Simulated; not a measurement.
**CH5BOSSi: ladder of methods at one geometry**

How do the methods compare on CH5BOSSi, in result and in cost? Aim: a ladder of methods at one geometry, for CH5BOSSi, run from a script.

Program: an electronic-structure code, driven from Python. The levels of theory stand in the script. These are calculated values, not measurements.

### 1 The structure

Bond lengths: O1–C2 1.385 Å, C2–S3 1.828 Å, C2–B4 1.570 Å, C2–Si5 1.783 Å, B4–Si5 1.986 Å, O1–H6 1.056 Å, S3–H7 1.440 Å, B4–H8 1.195 Å, Si5–H9 1.447 Å, Si5–H10 1.488 Å. Angles (14 of 17 angles, heavy atoms first): O1–C2–S3 117.8°, O1–C2–B4 116.0°, O1–C2–Si5 111.8°, S3–C2–B4 114.9°, S3–C2–Si5 115.8°, B4–C2–Si5 72.3°, C2–B4–Si5 58.8°, C2–Si5–B4 48.9°, C2–O1–H6 103.0°, C2–S3–H7 91.8°, C2–B4–H8 147.2°, Si5–B4–H8 153.9°, C2–Si5–H9 119.6°, C2–Si5–H10 118.1°.

The script holds or builds the structure itself.

### 2 The code

The input, methods_ch5bossi.py:

```python
# -*- coding: utf-8 -*-
from pathlib import Path

import dft
import numpy as np

ch5bossi = (
    dft.Crystal.molecule()
    .atom("O", (-1.1589, -0.0932, 1.1539))
    .atom("C", (-0.3517, 0.1999, 0.0668))
    .atom("S", (-0.4009, 1.9019, -0.5982))
    .atom("B", (-0.221, -0.929, -1.0163))
    .atom("Si", (1.2697, -0.5232, 0.2311))
    .atom("H", (-2.1199, 0.1851, 0.8173))
    .atom("H", (0.0241, 2.454, 0.6622))
    .atom("H", (-0.749, -1.5473, -1.892))
    .atom("H", (2.3644, -0.0079, -0.5617))
    .atom("H", (1.4263, -1.6916, 1.1398))
)

calc = (
    ch5bossi.calculation()
    .basis(gaussian="cc-pVDZ")
    .accuracy("medium")
    .scf(lower_state_search="off")
)

print("functional    E (Ha)        dipole (D)   HOMO (eV)  LUMO (eV)")
for name in ["b3lyp", "hse06", "hf", "cam_b3lyp", "revpbe", "lda"]:
    summary = calc.functional(name).forces().orbitals().run(threads=1, runs_dir="runs").report
    lines = Path(summary["orbitals_path"]).read_text().splitlines()
    field_of = lambda key: [line.split("=")[1].strip() for line in lines if line.startswith(key)]
    orbitals = [(27.211386 * float(e), s, float(n)) for e, s, n in zip(field_of("Ene="), field_of("Spin="), field_of("Occup="))]
    homo = max(e for e, _, n in orbitals if n > 0.5)
    lumo = min(e for e, _, n in orbitals if n < 0.5)
    dipole = 4.803205 * np.linalg.norm(summary["charge_distribution"]["dipole_moment_e_ang"])
    print(f"{name:10s} {summary['free_energy_ev'] / 27.211386246:14.6f} {dipole:9.3f} {homo:11.3f} {lumo:10.3f}")
```

### 3 The run

Started as:

```
python methods_ch5bossi.py
```

What it wrote:

```text
functional    E (Ha)        dipole (D)   HOMO (eV)  LUMO (eV)
b3lyp         -828.780714     0.830      -5.912     -2.341
hse06         -828.301526     0.849      -5.741     -2.606
hf            -826.645933     0.655      -8.370      1.653
cam_b3lyp     -828.681480     0.778      -7.331     -0.961
revpbe        -828.574429     0.998      -5.038     -3.076
lda           -825.012321     1.072      -5.187     -3.429
```

Wall time 21 s (1 thread of Arm Neoverse V1, shared host); peak memory 0.28 GiB.

### 4 The engine's runs

From the records of these 6 runs:

```tsv
run	functional	energy (eV)	SCF cycles	CPU time (s)
1	b3lyp	-22552.2721	22	4.1
2	hse06	-22539.2328	20	4.3
3	hf	-22494.1818	15	2.1
4	cam_b3lyp	-22549.5718	24	5
5	revpbe	-22546.6588	23	2.7
6	lda	-22449.7289	23	1.9
```

Totals under unlike functionals or potentials can't be compared directly.

The fields below are those of run 1.

### 5 The molecule's orbitals and density

The fields below are evaluated on a grid from the run's orbitals.

Frontier orbitals at B3LYP/cc-pVDZ, with the share of their density that lies nearest to each atom:

```tsv
orbital	energy (eV)	lies on
HOMO	-5.91	B4 37 %; Si5 24 %; C2 8 %
LUMO	-2.34	B4 58 %; H8 12 %
```

ELF in a plane through or near 2 of the atoms.

Ten even steps from ' ' (0.00) to '@' (1.00):
```
                                                        
                                                        
                                                        
            ..::--::::..            ..----::            
          ..==**%%##**==..        --##@@@@%%==..        
          ::%%@@@@@@@@##--..    ..**@@@@@@@@%%--        
          ::##@@@@@@%%##==--..  ..**@@@@@@@@##--        
          ..==##**::::..==**++::..--##@@@@%%--..        
            ::--..--**++--%%%%**====--++++==::..        
          ..--==--..::..**%%++==**++==--====--::        
        ..::++##%%%%%%**####::++--==::  ....::..        
        ..::++##%%@@%%++**%%##++==::..                  
          ::==******==..::++**==......::..              
            ..::----::....::::..  ..::--::..            
                  ::::::....          ....              
                  ..::::..                              
                                                        
                                                        
                                                        
                                                        
```
The map spans 9.0 Å across and 9.1 Å up, centred on the molecule. Atoms in the plane (x, y in Å): C2 (0.4, -0.1), H7 (1.9, 1.7).

log10 of the density (e/Å³) in the same plane.

Ten even steps from ' ' (-4.0) to '@' (1.5):
```
                                                        
                                                        
            ....::::::::......................          
        ..::::----------::::::::::::------::::....      
      ..::::--==========----------==========--::....    
    ..::::--==++++++++++==========++++**++++==--::..    
    ..::--==++**********++++++++++****####**====--::    
    ..::--==++****######******++++********++====--::..  
    ::::--==++****%%@@%%******************++==----::    
  ..::::--==++++**##%%############******++++==----::    
    ::::--==++++********####%%@@##****++++==----::..    
    ..::----==++++********######****++++====--::::..    
    ..::::--====++++**************++++++====--::..      
      ..::::--====++++++++++++++++++++====--::....      
        ..::::----============------------::....        
          ..::::----------------::::::::::....          
            ....::::::::::::::::........                
                ................                        
                                                        
                                                        
```
The map spans 9.0 Å across and 9.1 Å up, centred on the molecule. Atoms in the plane (x, y in Å): C2 (0.4, -0.1), H7 (1.9, 1.7).

On the surface of density 0.002 e/bohr³ the electrostatic potential runs from -0.93 V near O1 to 1.95 V near H6.

### 6 Outcome

```
                                       quantity    value
                                  runs compared        6
HOMO-LUMO gap of the mean field (B3LYP/cc-pVDZ)  3.57 eV
```

All 6 runs converged, in 15 to 24 cycles. What to keep in mind:
- The geometry is a force-field or estimated start, not a minimum of this method, and the basis set is short of its limit. A lower total doesn't mark the better method: functionals have no common bound, and MP2 and coupled cluster aren't variational.
- b3lyp holds the VWN-RPA fit, as in Gaussian; the form of ORCA and Turbomole is b3lyp5.
- Levels such as HOMO and LUMO are orbital energies: with these approximate functionals they aren't the ionisation energy and electron affinity, and their gap isn't the fundamental gap.
- For Al to Cl the sets with a tight d function, cc-pV(X+d)Z, are usual.
- hse06 follows the composition of plane-wave codes, whose totals differ by tens of mHa, up to about 0.1 Ha, from the form usual in Gaussian-basis programs (wpbeh).
